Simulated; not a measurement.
# Ta6O: the cost of one run

Computed with an electronic-structure code (DFT PBE, scalar-relativistic, plane waves, PAW, unless a step's input says otherwise).

1 further run of the same task is left out (set aside as unsound or not needed).

## Step 1: The structure to begin with

It takes space group Pm-3m (No. 221, cubic). The conventional cell has a = 4.901 Å, b = 4.901 Å, c = 4.901 Å, α = 90.00°, β = 90.00°, γ = 90.00°. Ta (site symmetry 4mm) is surrounded by 5 Ta at 1.96 to 2.08 Å. O (site symmetry m-3m) has 24 Ta at 3.60 Å as nearest neighbours.

Structure file:

```cif
data_structure
_symmetry_space_group_name_H-M 'Pm-3m'
_symmetry_Int_Tables_number 221
_cell_length_a 4.9011
_cell_length_b 4.9011
_cell_length_c 4.9011
_cell_angle_alpha 90.000
_cell_angle_beta 90.000
_cell_angle_gamma 90.000
_cell_volume 117.73
loop_
_atom_site_label
_atom_site_type_symbol
_atom_site_symmetry_multiplicity
_atom_site_Wyckoff_symbol
_atom_site_fract_x
_atom_site_fract_y
_atom_site_fract_z
_atom_site_occupancy
Ta1 Ta 6 f 0.50000 0.50000 0.20000 1
O1 O 1 a 0.00000 0.00000 0.00000 1
```

(A quick probe on a coarse mesh, which set the mesh and smearing, is not shown.)

## Step 3: A loose first relaxation

Contents of input.yaml:

```yaml
crystal:
  lattice:
    - [4.9010586669, 0.0, 0.0]
    - [0.0, 4.9010586669, 0.0]
    - [0.0, 0.0, 4.9010586669]
  atoms:
    - { symbol: Ta, position: [0.5, 0.5, 0.2] }
    - { symbol: Ta, position: [0.5, 0.5, 0.8] }
    - { symbol: Ta, position: [0.2, 0.5, 0.5] }
    - { symbol: Ta, position: [0.8, 0.5, 0.5] }
    - { symbol: Ta, position: [0.5, 0.2, 0.5] }
    - { symbol: Ta, position: [0.5, 0.8, 0.5] }
    - { symbol: O, position: [0.0, 0.0, 0.0] }
basis:
  ecutwfc: 420
kpoints:
  mp_grid: { grid: [4, 4, 4] }
hamiltonian:
  xc: pbe
scf:
  occupations: { method: gaussian, width: 0.1 }
  lower_state_search: "off"
output:
  forces: true
  stress: true
  eigenvalues: true
relax:
  adjacent_minimum: "off"
  f_tol: 0.04
  max_steps: 70
  cell: { stress_tol: 0.4 }
```

Launch:

```console
dft run input.yaml --threads 1 --pin off --max-ram 2560MiB --backend cpu --events-out ev --progress --plain --runs-dir out
```

**Question.** How long does this run take on 1 thread of Intel Xeon 6975P-C (Granite Rapids), shared host, and how much memory does it need?

About 54 s, with a peak of 0.54 GiB.
